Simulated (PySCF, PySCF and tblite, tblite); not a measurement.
# C₇H₁₂O: conformers and averaged spectra

Aim: find the conformers of C₇H₁₂O (`O=CC1CCCCC1`), weigh them, and average their properties.

Programs: PySCF 2.14.0 with density-fitted response routines of our own, and tblite 0.8.0. All values are computed, except where a source is named. Atoms count from 0 throughout.

### Step 1. The molecule as given

20 atoms, charge 0, multiplicity 1; geometry from: MMFF94s geometry.

Bonds of the start (Å): C1–C2 1.50, C1–H8 1.12, C2–C3 1.55, C2–C7 1.53, C2–H9 1.10, C3–C4 1.53, C3–H10 1.09, C3–H11 1.09, C4–C5 1.53, C4–H12 1.10, C4–H13 1.09, C5–C6 1.52, C5–H14 1.09, C5–H15 1.10, C6–C7 1.53, C6–H16 1.09, C6–H17 1.10, C7–H18 1.09, C7–H19 1.10, O0–C1 1.22.

### Step 2. GFN2-xTB relaxation, conformer 1

What the job is given:

```
{"job": {"xc": "GFN2-xTB", "basis": "xTB", "kind": "relax"}, "charge": 0, "multiplicity": 1}
O      3.174700     0.922700    -0.209400
C      2.513200     0.022600     0.293100
C      1.024300     0.037100     0.509800
C      0.371000     1.279700    -0.146300
C     -1.149800     1.247700     0.003300
C     -1.747400    -0.042200    -0.561900
C     -1.107100    -1.268600     0.078300
C      0.419200    -1.249500    -0.043400
H      3.037600    -0.879900     0.696600
H      0.845100     0.075000     1.595200
H      0.637700     1.321300    -1.202800
H      0.760500     2.182900     0.326400
H     -1.582900     2.110400    -0.521100
H     -1.419100     1.352100     1.050200
H     -1.592800    -0.067500    -1.643000
H     -2.827400    -0.052100    -0.376100
H     -1.506000    -2.175400    -0.382400
H     -1.383400    -1.317800     1.143400
H      0.689600    -1.369000    -1.097600
H      0.838000    -2.118700     0.484700
```

Run with:

```bash
OMP_NUM_THREADS=1 python ens_run.py task.json out
```

One launch serves the whole session.

Standard output:

```text
step      E/eV     max force
  0    -684.91824    1.997
  1    -684.92735    2.589
  2    -684.96319    0.286
  3    -684.96665    0.189
  4    -684.97259    0.136
  5    -684.97386    0.148
  6    -684.97769    0.112
  7    -684.97894    0.076
  8    -684.97986    0.071
  9    -684.98068    0.109
 10    -684.98209    0.139
 11    -684.98364    0.110
 12    -684.98499    0.075
 13    -684.98589    0.060
 14    -684.98658    0.081
 15    -684.98715    0.073
 16    -684.98756    0.039
 17    -684.98756    0.039
 18    -684.98773    0.033
 19    -684.98809    0.035
 20    -684.98818    0.040
 21    -684.98840    0.033
 22    -684.98860    0.047
 23    -684.98877    0.033
 24    -684.98887    0.027
 25    -684.98896    0.020
 26    -684.98903    0.020
 27    -684.98911    0.021
 28    -684.98917    0.018
 29    -684.98923    0.016
 30    -684.98927    0.016
 31    -684.98932    0.016
 32    -684.98936    0.016
 33    -684.98942    0.016
 34    -684.98948    0.021
 35    -684.98954    0.020
 36    -684.98958    0.014
 37    -684.98961    0.009
 38    -684.98962    0.008
 39    -684.98963    0.010
 40    -684.98965    0.010
 41    -684.98966    0.009
 42    -684.98967    0.008
 43    -684.98968    0.008
 44    -684.98969    0.008
 45    -684.98970    0.009
 46    -684.98972    0.009
 47    -684.98974    0.010
 48    -684.98976    0.011
 49    -684.98977    0.008
 50    -684.98979    0.008
 51    -684.98980    0.008
 52    -684.98981    0.007
 53    -684.98982    0.005
 54    -684.98982    0.005
 55    -684.98983    0.006
 56    -684.98983    0.005
 57    -684.98984    0.005
 58    -684.98984    0.005
 59    -684.98984    0.004
 60    -684.98984    0.005
 61    -684.98985    0.005
 62    -684.98985    0.005
 63    -684.98985    0.003
```

Gain 0.072 eV; displacement 0.06 Å root mean square.

**GFN2-xTB relaxation, conformer 2**

What the job is given:

```
{"job": {"xc": "GFN2-xTB", "basis": "xTB", "kind": "relax"}, "charge": 0, "multiplicity": 1}
O     -2.294000     1.280800     0.921300
C     -2.128300     0.251800     0.281000
C     -1.026100     0.040600    -0.748300
C     -0.039400     1.214100    -0.815100
C      0.934500     1.214000     0.378700
C      1.628400    -0.129900     0.537500
C      0.629200    -1.266200     0.657000
C     -0.327400    -1.294600    -0.521400
H     -2.809800    -0.607000     0.421800
H     -1.571400    -0.003400    -1.706400
H     -0.568900     2.165200    -0.850200
H      0.536000     1.124600    -1.734600
H      0.395500     1.468000     1.304800
H      1.689200     2.000200     0.216400
H      2.268300    -0.095500     1.432600
H      2.288200    -0.309300    -0.306800
H      0.063300    -1.158800     1.597100
H      1.161500    -2.229800     0.722600
H     -1.069300    -2.095500    -0.366700
H      0.235500    -1.558600    -1.424300
```

Standard output:

```text
step      E/eV     max force
  0    -684.89984    1.909
  1    -684.91651    2.455
  2    -684.95031    0.239
  3    -684.95310    0.186
  4    -684.95990    0.255
  5    -684.96294    0.217
  6    -684.96508    0.092
  7    -684.96616    0.074
  8    -684.96738    0.125
  9    -684.96861    0.132
 10    -684.97007    0.101
 11    -684.97189    0.100
 12    -684.97435    0.127
 13    -684.97715    0.181
 14    -684.97931    0.140
 15    -684.98036    0.064
 16    -684.98091    0.054
 17    -684.98142    0.061
 18    -684.98193    0.069
 19    -684.98231    0.047
 20    -684.98255    0.044
 21    -684.98271    0.037
 22    -684.98271    0.037
 23    -684.98277    0.032
 24    -684.98288    0.028
 25    -684.98295    0.027
 26    -684.98310    0.030
 27    -684.98320    0.032
 28    -684.98333    0.031
 29    -684.98347    0.042
 30    -684.98363    0.046
 31    -684.98379    0.039
 32    -684.98395    0.041
 33    -684.98413    0.033
 34    -684.98431    0.033
 35    -684.98446    0.027
 36    -684.98456    0.030
 37    -684.98467    0.030
 38    -684.98480    0.027
 39    -684.98493    0.029
 40    -684.98505    0.023
 41    -684.98515    0.029
 42    -684.98525    0.026
 43    -684.98537    0.023
 44    -684.98547    0.019
 45    -684.98553    0.016
 46    -684.98557    0.017
 47    -684.98560    0.016
 48    -684.98562    0.010
 49    -684.98564    0.008
 50    -684.98566    0.013
 51    -684.98568    0.015
 52    -684.98569    0.013
 53    -684.98571    0.010
 54    -684.98572    0.009
 55    -684.98573    0.009
 56    -684.98575    0.010
 57    -684.98576    0.010
 58    -684.98577    0.008
 59    -684.98578    0.007
 60    -684.98578    0.008
 61    -684.98579    0.006
 62    -684.98580    0.005
 63    -684.98580    0.005
 64    -684.98580    0.006
 65    -684.98581    0.005
 66    -684.98581    0.004
```

Gain 0.086 eV; displacement 0.09 Å root mean square.

### Step 3. GFN2-xTB relaxation, conformer 3

What the job is given:

```
{"job": {"xc": "GFN2-xTB", "basis": "xTB", "kind": "relax"}, "charge": 0, "multiplicity": 1}
O      3.500500     0.375100    -0.416900
C      2.496100     0.139000     0.255900
C      1.101600     0.150900    -0.279000
C      0.467400    -1.227300    -0.143800
C     -0.993600    -1.244400    -0.571200
C     -1.813700    -0.182600     0.152200
C     -1.186700     1.207800     0.008300
C      0.279300     1.219900     0.460300
H      2.606200    -0.119100     1.337400
H      1.143700     0.414700    -1.342400
H      0.529200    -1.570400     0.907200
H      1.031700    -1.967400    -0.724500
H     -1.432300    -2.230900    -0.388400
H     -1.042100    -1.062600    -1.661900
H     -1.878200    -0.435200     1.220000
H     -2.835200    -0.168200    -0.223300
H     -1.757400     1.930800     0.608700
H     -1.253800     1.522100    -1.034300
H      0.323500     1.047900     1.545500
H      0.708300     2.210600     0.287100
```

Standard output:

```text
step      E/eV     max force
  0    -684.90326    2.365
  1    -684.91424    3.171
  2    -684.96643    0.315
  3    -684.96945    0.149
  4    -684.97431    0.251
  5    -684.97719    0.235
  6    -684.97966    0.115
  7    -684.98135    0.109
  8    -684.98319    0.142
  9    -684.98477    0.147
 10    -684.98623    0.098
 11    -684.98764    0.097
 12    -684.98901    0.129
 13    -684.98999    0.098
 14    -684.99049    0.053
 15    -684.99077    0.055
 16    -684.99103    0.078
 17    -684.99129    0.064
 18    -684.99152    0.035
 19    -684.99152    0.035
 20    -684.99161    0.033
 21    -684.99178    0.026
 22    -684.99185    0.022
 23    -684.99201    0.043
 24    -684.99211    0.037
 25    -684.99220    0.026
 26    -684.99231    0.034
 27    -684.99240    0.036
 28    -684.99247    0.021
 29    -684.99251    0.015
 30    -684.99255    0.019
 31    -684.99259    0.022
 32    -684.99262    0.017
 33    -684.99264    0.014
 34    -684.99267    0.013
 35    -684.99269    0.016
 36    -684.99272    0.012
 37    -684.99274    0.011
 38    -684.99276    0.011
 39    -684.99277    0.010
 40    -684.99278    0.005
 41    -684.99278    0.004
```

The energy fell by 0.090 eV, and the atoms moved 0.05 Å (root mean square).

GFN2-xTB relaxation, conformer 4:

What the job is given:

```
{"job": {"xc": "GFN2-xTB", "basis": "xTB", "kind": "relax"}, "charge": 0, "multiplicity": 1}
O      3.329600     0.195000     0.021100
C      2.125900     0.129200    -0.279400
C      1.034400     0.063400     0.768800
C      0.109600     1.295700     0.634400
C     -0.857500     1.204700    -0.530000
C     -1.643000    -0.102700    -0.541300
C     -0.705900    -1.305100    -0.521100
C      0.268100    -1.251300     0.667400
H      1.820600     0.094300    -1.325100
H      1.517900     0.103300     1.748200
H      0.703600     2.202900     0.554700
H     -0.479600     1.376500     1.568100
H     -0.307400     1.304500    -1.468600
H     -1.550200     2.049700    -0.498900
H     -2.282500    -0.138600    -1.424100
H     -2.302300    -0.133300     0.347900
H     -0.142900    -1.350100    -1.454200
H     -1.300800    -2.234000    -0.462200
H      0.962300    -2.093300     0.596500
H     -0.305000    -1.400100     1.594700
```

Standard output:

```text
step      E/eV     max force
  0    -684.80692    3.054
  1    -684.82119    3.970
  2    -684.89792    0.499
  3    -684.90126    0.136
  4    -684.90405    0.235
  5    -684.90620    0.248
  6    -684.90801    0.124
  7    -684.90927    0.106
  8    -684.91066    0.149
  9    -684.91190    0.176
 10    -684.91293    0.137
 11    -684.91391    0.106
 12    -684.91518    0.157
 13    -684.91684    0.203
 14    -684.91840    0.155
 15    -684.91936    0.061
 16    -684.91991    0.063
 17    -684.92032    0.088
 18    -684.92063    0.079
 19    -684.92088    0.044
 20    -684.92110    0.069
 21    -684.92131    0.080
 22    -684.92146    0.050
 23    -684.92154    0.019
 24    -684.92154    0.019
 25    -684.92156    0.016
 26    -684.92160    0.013
 27    -684.92161    0.011
 28    -684.92166    0.019
 29    -684.92168    0.017
 30    -684.92172    0.020
 31    -684.92177    0.020
 32    -684.92183    0.021
 33    -684.92189    0.023
 34    -684.92197    0.023
 35    -684.92204    0.027
 36    -684.92211    0.023
 37    -684.92216    0.017
 38    -684.92220    0.014
 39    -684.92223    0.011
 40    -684.92225    0.011
 41    -684.92226    0.009
 42    -684.92228    0.007
 43    -684.92229    0.008
 44    -684.92230    0.008
 45    -684.92231    0.008
 46    -684.92233    0.007
 47    -684.92234    0.008
 48    -684.92234    0.008
 49    -684.92235    0.006
 50    -684.92235    0.004
 51    -684.92235    0.004
 52    -684.92236    0.002
```

Relaxing gained 0.115 eV and moved the atoms by 0.06 Å on average (rms).

### Step 4. Shieldings, conformer 1: B3LYP/pcSseg-1 in chloroform

What the job is given:

```
{"job": {"xc": "B3LYP", "basis": "pcSseg-1", "solvent": "chloroform", "kind": "nmr", "pop": true}, "charge": 0, "multiplicity": 1}
O      3.161189     0.892901    -0.183364
C      2.501486     0.039702     0.338865
C      1.006367     0.047709     0.493434
C      0.367383     1.269168    -0.163967
C     -1.146625     1.243440     0.016472
C     -1.732489    -0.042457    -0.559454
C     -1.098170    -1.262114     0.102689
C      0.416337    -1.245870    -0.083279
H      2.977947    -0.869964     0.762065
H      0.803068     0.062432     1.572612
H      0.613835     1.267352    -1.227604
H      0.787549     2.178239     0.269544
H     -1.591184     2.108720    -0.478382
H     -1.388161     1.306679     1.080454
H     -1.543614    -0.076347    -1.634708
H     -2.813652    -0.059542    -0.408687
H     -1.509876    -2.176921    -0.328269
H     -1.332891    -1.259087     1.169746
H      0.651348    -1.300750    -1.148602
H      0.865004    -2.112613     0.407401
```

Standard output:

```text
coarse grid: 16128 points
cycle   1  E = -348.9384899885  dE =  1.001e+00  |g| = 8.537e-01  |ddm| = 3.951e+00
cycle   2  E = -348.5698075957  dE =  3.687e-01  |g| = 1.620e+00  |ddm| = 2.285e+00
cycle   3  E = -349.0809253479  dE = -5.111e-01  |g| = 1.900e-01  |ddm| = 1.723e+00
cycle   4  E = -349.0882536230  dE = -7.328e-03  |g| = 7.524e-02  |ddm| = 2.184e-01
cycle   5  E = -349.0895247901  dE = -1.271e-03  |g| = 1.417e-02  |ddm| = 7.715e-02
cycle   6  E = -349.0895676326  dE = -4.284e-05  |g| = 3.841e-03  |ddm| = 1.591e-02
cycle   7  E = -349.0895706773  dE = -3.045e-06  |g| = 8.142e-04  |ddm| = 4.383e-03
final grid: 154128 points
cycle   8  E = -349.1675539048  dE = -4.793e-05  |g| = 8.517e-03  |ddm| = 2.822e-02
cycle   9  E = -349.1675286232  dE =  2.528e-05  |g| = 1.388e-02  |ddm| = 1.850e-02
cycle  10  E = -349.1675703389  dE = -4.172e-05  |g| = 2.276e-03  |ddm| = 1.241e-02
cycle  11  E = -349.1675712906  dE = -9.516e-07  |g| = 3.129e-04  |ddm| = 1.941e-03
cycle  12  E = -349.1675713100  dE = -1.946e-08  |g| = 9.441e-05  |ddm| = 3.418e-04
cycle  13  E = -349.1675713120  dE = -1.912e-09  |g| = 2.393e-05  |ddm| = 8.818e-05
cycle  14  E = -349.1675713121  dE = -1.305e-10  |g| = 3.973e-06  |ddm| = 2.283e-05
converged SCF energy = -349.1675713121

GIAO shielding tensors (ppm)
atom      isotropic    diamagn.    paramagn.     s11        s22        s33       span
  0 O     -309.841     401.044    -710.885   -899.332   -406.926    376.734   1276.066
  1 C      -33.190     246.013    -279.203   -128.706    -50.028     79.162    207.868
  2 C      124.640     251.639    -126.999     94.618    129.744    149.558     54.940
  3 C      151.507     247.433     -95.927    145.585    151.180    157.755     12.170
  4 C      151.353     246.713     -95.360    146.825    152.729    154.506      7.681
  5 C      150.022     247.069     -97.047    145.770    151.181    153.115      7.345
  6 C      149.483     246.584     -97.101    146.222    150.501    151.726      5.504
  7 C      150.293     248.468     -98.174    145.429    150.603    154.848      9.420
  8 H       21.809      27.126      -5.317     18.899     20.088     26.440      7.542
  9 H       29.782      32.789      -3.007     26.364     28.721     34.262      7.898
 10 H       30.770      32.691      -1.920     27.265     29.328     35.718      8.453
 11 H       29.860      31.458      -1.598     25.046     28.575     35.959     10.913
 12 H       29.935      29.625       0.310     25.014     28.124     36.667     11.653
 13 H       30.584      31.327      -0.743     27.173     28.517     36.063      8.890
 14 H       30.657      31.179      -0.522     27.194     28.680     36.098      8.904
 15 H       30.036      29.189       0.847     25.372     28.079     36.657     11.285
 16 H       29.823      29.521       0.302     25.023     27.963     36.484     11.461
 17 H       30.430      31.280      -0.849     26.856     28.558     35.878      9.022
 18 H       30.905      32.278      -1.373     28.004     28.742     35.969      7.965
 19 H       29.576      31.131      -1.555     25.601     27.101     36.025     10.424
```

Run time: 31 s. Hardware: 1 thread of Arm Neoverse V1, shared host; peak memory 1 GiB.

This run: HOMO -7.07 eV, LUMO -0.78 eV; dipole 3.42 D.

### Step 5. Shieldings, conformer 2: B3LYP/pcSseg-1 in chloroform

What the job is given:

```
{"job": {"xc": "B3LYP", "basis": "pcSseg-1", "solvent": "chloroform", "kind": "nmr", "pop": false}, "charge": 0, "multiplicity": 1}
O     -2.284675     1.307975     0.886162
C     -2.045009     0.269490     0.338506
C     -1.023516     0.047991    -0.745638
C     -0.017538     1.197606    -0.833782
C      0.906870     1.208294     0.380956
C      1.612478    -0.134884     0.538061
C      0.588805    -1.258538     0.666631
C     -0.312815    -1.296142    -0.564137
H     -2.617525    -0.649164     0.587886
H     -1.610387     0.009091    -1.674764
H     -0.558785     2.143324    -0.890566
H      0.574222     1.084796    -1.744918
H      0.319180     1.418463     1.276093
H      1.643971     2.005966     0.270350
H      2.255775    -0.115188     1.419893
H      2.244619    -0.319883    -0.334236
H     -0.021571    -1.091528     1.557679
H      1.097423    -2.218104     0.781217
H     -1.049063    -2.097838    -0.468551
H      0.292392    -1.501047    -1.449879
```

Standard output:

```text
coarse grid: 16128 points
cycle   1  E = -348.9357825396  dE =  1.006e+00  |g| = 8.542e-01  |ddm| = 3.935e+00
cycle   2  E = -348.5657777924  dE =  3.700e-01  |g| = 1.621e+00  |ddm| = 2.151e+00
cycle   3  E = -349.0779723846  dE = -5.122e-01  |g| = 1.969e-01  |ddm| = 1.617e+00
cycle   4  E = -349.0857640295  dE = -7.792e-03  |g| = 7.782e-02  |ddm| = 2.242e-01
cycle   5  E = -349.0871304601  dE = -1.366e-03  |g| = 1.207e-02  |ddm| = 7.985e-02
cycle   6  E = -349.0871609112  dE = -3.045e-05  |g| = 2.921e-03  |ddm| = 1.346e-02
cycle   7  E = -349.0871625555  dE = -1.644e-06  |g| = 8.532e-04  |ddm| = 3.400e-03
final grid: 154128 points
cycle   8  E = -349.1654896191  dE = -5.503e-05  |g| = 8.166e-03  |ddm| = 3.489e-02
cycle   9  E = -349.1654660784  dE =  2.354e-05  |g| = 1.336e-02  |ddm| = 1.729e-02
cycle  10  E = -349.1655047044  dE = -3.863e-05  |g| = 2.233e-03  |ddm| = 1.158e-02
cycle  11  E = -349.1655056068  dE = -9.024e-07  |g| = 3.436e-04  |ddm| = 1.850e-03
cycle  12  E = -349.1655056306  dE = -2.379e-08  |g| = 7.813e-05  |ddm| = 3.688e-04
cycle  13  E = -349.1655056318  dE = -1.222e-09  |g| = 2.494e-05  |ddm| = 7.379e-05
cycle  14  E = -349.1655056319  dE = -1.429e-10  |g| = 3.738e-06  |ddm| = 2.419e-05
converged SCF energy = -349.1655056319

GIAO shielding tensors (ppm)
atom      isotropic    diamagn.    paramagn.     s11        s22        s33       span
  0 O     -327.049     402.439    -729.488   -921.243   -429.304    369.401   1290.644
  1 C      -35.303     248.092    -283.395   -129.286    -54.428     77.806    207.092
  2 C      128.350     252.844    -124.495     99.470    135.289    150.290     50.819
  3 C      153.307     247.057     -93.750    145.764    152.831    161.325     15.561
  4 C      154.661     247.306     -92.645    148.155    154.372    161.455     13.300
  5 C      150.034     247.152     -97.118    145.082    151.465    153.554      8.471
  6 C      151.821     247.816     -95.995    148.438    153.061    153.964      5.526
  7 C      149.829     248.062     -98.233    143.816    151.488    154.183     10.367
  8 H       21.708      28.614      -6.906     18.885     20.176     26.062      7.177
  9 H       29.422      30.904      -1.482     24.955     28.261     35.051     10.096
 10 H       29.476      30.993      -1.517     26.084     26.817     35.526      9.442
 11 H       30.491      31.480      -0.989     26.947     28.482     36.043      9.096
 12 H       30.374      32.130      -1.756     26.467     29.656     34.998      8.531
 13 H       30.324      29.800       0.524     25.478     28.329     37.164     11.686
 14 H       30.093      29.636       0.456     25.445     28.065     36.769     11.324
 15 H       30.572      31.069      -0.498     27.061     28.776     35.877      8.816
 16 H       30.776      31.803      -1.027     27.697     29.192     35.440      7.743
 17 H       30.103      29.755       0.348     25.245     28.241     36.821     11.576
 18 H       29.470      30.963      -1.493     24.940     27.637     35.834     10.894
 19 H       30.067      31.623      -1.556     27.237     27.849     35.115      7.879
```

It took 30 s on 1 thread of Arm Neoverse V1, shared host; peak memory 1 GiB.

Key values: HOMO -7.09 eV, LUMO -0.87 eV; dipole 3.23 D.

[end of part 1 of 3]
